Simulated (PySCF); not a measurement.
**C2HF3O2 (SMILES O=COC(F)(F)F): levels of theory compared**

Aim: a comparison of 6 runs (HF/3-21G, HF/def2-SVP, B3LYP/6-31G*, wB97X/6-31G**, wB97X/6-31+G*, PBE0/pcseg-2) of C2HF3O2. 

Program for the calculation: PySCF 2.14.0.

## 1. Starting point

C2HF3O2 has 8 atoms, charge 0, and is taken as a singlet. SMILES: `O=COC(F)(F)F`. Geometry: relaxed at PBE0-D4/def2-TZVP. This is one conformer, not always the lowest.

Bond lengths: O1–C2 1.183 Å, C2–O3 1.368 Å, O3–C4 1.376 Å, C4–F5 1.321 Å, C4–F6 1.322 Å, C4–F7 1.322 Å, C2–H8 1.097 Å. Angles: O1–C2–O3 126.1°, C2–O3–C4 119.2°, O3–C4–F5 106.5°, O3–C4–F6 111.8°, O3–C4–F7 111.8°, F5–C4–F6 108.8°, F5–C4–F7 108.8°, F6–C4–F7 109.0°, O1–C2–H8 126.7°, O3–C2–H8 107.2°.

## 2. Energy and gradient at HF/3-21G (run 1)

Contents of calc.py:

```python
# O=COC(F)(F)F
from pyscf import gto

system = gto.M(
    atom='''
O    0.883000  -0.997600   1.311500
C    0.000700  -1.248800   0.565300
O   -0.538100  -0.398600  -0.361800
C   -0.038000   0.878300  -0.471200
F   -0.729400   1.471400  -1.427800
F   -0.188700   1.561900   0.650800
F    1.241100   0.877200  -0.807100
H   -0.538600  -2.200800   0.484500
''',
    max_memory=1860,
    basis='3-21g',
    verbose=4,
)

calc0 = system.RHF()
calc0.conv_tol = 1e-10
calc0.kernel()
if not calc0.converged:
    calc0 = calc0.newton().run(calc0.mo_coeff, calc0.mo_occ)

etot = calc0.e_tot
print('E(%s) = %.9f' % ('HF', etot))
grad = calc0.nuc_grad_method().kernel()
calc0.analyze()
```

Started as:

```bash
OMP_NUM_THREADS=1 python calc.py
```

Log:

```text
PySCF version 2.14.0

[... 85 lines left out ...]
DFT Exchange-Correlation Energy =      -57.330580125442907
[... 14 lines left out ...]
MO #13  energy= -1.02292360026359  occ= 2
[... 12 lines left out ...]
MO #26  energy= -0.607280424054968 occ= 2
[... 12 lines left out ...]
MO #39  energy= 0.883143185929765  occ= 0
[... 12 lines left out ...]
MO #52  energy= 2.16209444383667   occ= 0
[... 12 lines left out ...]
MO #65  energy= 4.7719487493484    occ= 0
[... 76 lines left out ...]
Dipole moment(X, Y, Z, Debye): -1.32551, -1.97425, -0.37111
```

Wall time 2.8 s (1 thread of Intel Xeon at 2.70GHz, shared host); peak memory 0.14 GiB.

## 3. Energy and gradient at HF/def2-SVP (run 2)

Contents of calc.py:

```python
# O=COC(F)(F)F
import pyscf.grad
from pyscf import gto

mol = gto.Mole()
mol.atom = [
    ('O', (0.883000, -0.997600, 1.311500)),
    ('C', (0.000700, -1.248800, 0.565300)),
    ('O', (-0.538100, -0.398600, -0.361800)),
    ('C', (-0.038000, 0.878300, -0.471200)),
    ('F', (-0.729400, 1.471400, -1.427800)),
    ('F', (-0.188700, 1.561900, 0.650800)),
    ('F', (1.241100, 0.877200, -0.807100)),
    ('H', (-0.538600, -2.200800, 0.484500)),
]
mol.max_memory = 1860
mol.spin = 0
mol.basis = 'def2-svp'
mol.verbose = 3
mol.build()

mf = mol.RHF()
mf.conv_tol = 1e-10
mf.kernel()
if not mf.converged:
    mf = mf.newton().run(mf.mo_coeff, mf.mo_occ)

etot = mf.e_tot
print('Final energy', etot)
grad = mf.Gradients().kernel()
mf.analyze()
```

Started as:

```bash
OMP_NUM_THREADS=1 python calc.py
```

Log:

```text
converged SCF energy = -523.9622465751
[... 22 lines left out ...]
MO #13  energy= -1.02817594582019  occ= 2
[... 17 lines left out ...]
MO #31  energy= 0.327630988293248  occ= 0
[... 17 lines left out ...]
MO #49  energy= 1.25580541080602   occ= 0
[... 17 lines left out ...]
MO #67  energy= 1.93692209622251   occ= 0
[... 17 lines left out ...]
MO #85  energy= 3.38047932094883   occ= 0
[... 17 lines left out ...]
MO #103 energy= 4.28062164307649   occ= 0
[... 9 lines left out ...]
Dipole moment(X, Y, Z, Debye): -1.48523, -1.86003, -0.58124
```

Wall time 16 s (1 thread of Intel Xeon at 2.70GHz, shared host); peak memory 0.23 GiB.

## 4. Energy and gradient at B3LYP/6-31G(d) (spherical functions) (run 3)

Contents of input.py:

```python
import pyscf.grad
from pyscf import gto, dft

system = gto.Mole()
system.atom = '''
O      0.883000    -0.997600     1.311500
C      0.000700    -1.248800     0.565300
O     -0.538100    -0.398600    -0.361800
C     -0.038000     0.878300    -0.471200
F     -0.729400     1.471400    -1.427800
F     -0.188700     1.561900     0.650800
F      1.241100     0.877200    -0.807100
H     -0.538600    -2.200800     0.484500
'''
system.max_memory = 1860
system.charge = 0
system.verbose = 4
system.basis = '6-31g*'
system.build()

mf = dft.RKS(system)
mf.xc = 'b3lyp'
mf.conv_tol = 1e-10
mf.grids.level = 5
mf.kernel()
if not mf.converged:
    mf = mf.newton().run(mf.mo_coeff, mf.mo_occ)

etot = mf.e_tot
print('Final energy', etot)
grad = mf.Gradients().kernel()
mf.analyze()
```

Started as:

```bash
OMP_NUM_THREADS=1 python input.py
```

Log:

```text
PySCF version 2.14.0

[... 107 lines left out ...]
MO #5   energy= -19.1804487911128  occ= 2
[... 18 lines left out ...]
MO #24  energy= -0.436425693167936 occ= 2
[... 18 lines left out ...]
MO #43  energy= 0.691663714968509  occ= 0
[... 18 lines left out ...]
MO #62  energy= 1.37161317096699   occ= 0
[... 18 lines left out ...]
MO #81  energy= 2.02650355388648   occ= 0
[... 18 lines left out ...]
MO #100 energy= 3.16332175570638   occ= 0
[... 111 lines left out ...]
Dipole moment(X, Y, Z, Debye): -1.20414, -1.25038, -0.59216
```

It took 47 s on 1 thread of Intel Xeon at 2.70GHz, shared host; peak memory 0.99 GiB.

Runs 4 to 5 aren't shown in full; the table further down has their settings and results.

## 5. Energy and forces at PBE0/pcseg-2 (run 6)

Contents of calc.py:

```python
from pyscf import gto, dft

mol = gto.M(
    atom='''
O      0.883000    -0.997600     1.311500
C      0.000700    -1.248800     0.565300
O     -0.538100    -0.398600    -0.361800
C     -0.038000     0.878300    -0.471200
F     -0.729400     1.471400    -1.427800
F     -0.188700     1.561900     0.650800
F      1.241100     0.877200    -0.807100
H     -0.538600    -2.200800     0.484500
''',
    verbose=4,
    spin=0,
    max_memory=1860,
    basis='pcseg-2',
)

ks = dft.RKS(mol)
ks.xc = 'pbe0'
ks.conv_tol = 1e-10
ks.grids.level = 5
ks.kernel()
if not ks.converged:
    ks = ks.newton().run(ks.mo_coeff, ks.mo_occ)

e_final = ks.e_tot
print('E(%s) = %.9f' % ('PBE0', e_final))
grad = ks.nuc_grad_method().kernel()
ks.analyze()
```

Started as:

```bash
OMP_NUM_THREADS=1 python calc.py
```

Log:

```text
PySCF version 2.14.0

[... 130 lines left out ...]
MO #29  energy= -0.0394992206882581 occ= 0
[... 38 lines left out ...]
MO #68  energy= 0.973750973386242  occ= 0
[... 38 lines left out ...]
MO #107 energy= 2.38900816714197   occ= 0
[... 38 lines left out ...]
MO #146 energy= 4.0366424600869    occ= 0
[... 38 lines left out ...]
MO #185 energy= 5.5574473066779    occ= 0
[... 38 lines left out ...]
MO #224 energy= 8.54422881600141   occ= 0
[... 235 lines left out ...]
Dipole moment(X, Y, Z, Debye): -1.33556, -1.47733, -0.61433
```

It took 7.7 min on 1 thread of Intel Xeon at 2.70GHz, shared host; peak memory 1.8 GiB.

## 6. All runs side by side

| run | level | integration grid | energy (Eh) | dipole moment (D) | HOMO energy (eV) | LUMO energy (eV) | wall time |
| --- | --- | --- | --- | --- | --- | --- | --- |
| 1 | HF/3-21G | – | -521.510565 | 2.41 | -13.66 | 3.80 | 2.8 s |
| 2 | HF/def2-SVP | – | -523.962247 | 2.45 | -13.83 | 3.64 | 16 s |
| 3 | B3LYP/6-31G* (spherical functions) | 5 | -526.777551 | 1.83 | -8.66 | -0.81 | 47 s |
| 4 | wB97X/6-31G** (spherical functions) | 5 | -526.674420 | 1.91 | -11.49 | 1.87 | 72 s |
| 5 | wB97X/6-31+G* (spherical functions) | 5 | -526.699356 | 2.16 | -11.91 | 1.27 | 2.6 min |
| 6 | PBE0/pcseg-2 | 5 | -526.495698 | 2.08 | -9.36 | -1.07 | 7.7 min |

## 7. Results

```
                       quantity          value
            run 6: total energy  -526.49570 Eh
           run 6: dipole moment         2.08 D
             run 6: HOMO energy       -9.36 eV
             run 6: LUMO energy       -1.07 eV
           run 6: HOMO–LUMO gap        8.28 eV
run 6: largest force on an atom     0.072 eV/Å
```

**Reading.** The dipole moment (its size) runs from 1.83 D (B3LYP/6-31G*) to 2.45 D (HF/def2-SVP). The two ends differ in method and basis. The HOMO–LUMO gap runs from 7.85 eV (B3LYP/6-31G*) to 17.47 eV (HF/def2-SVP). Totals of different functionals can't be ranked against each other. All runs together took 13 min, the longest 7.7 min.
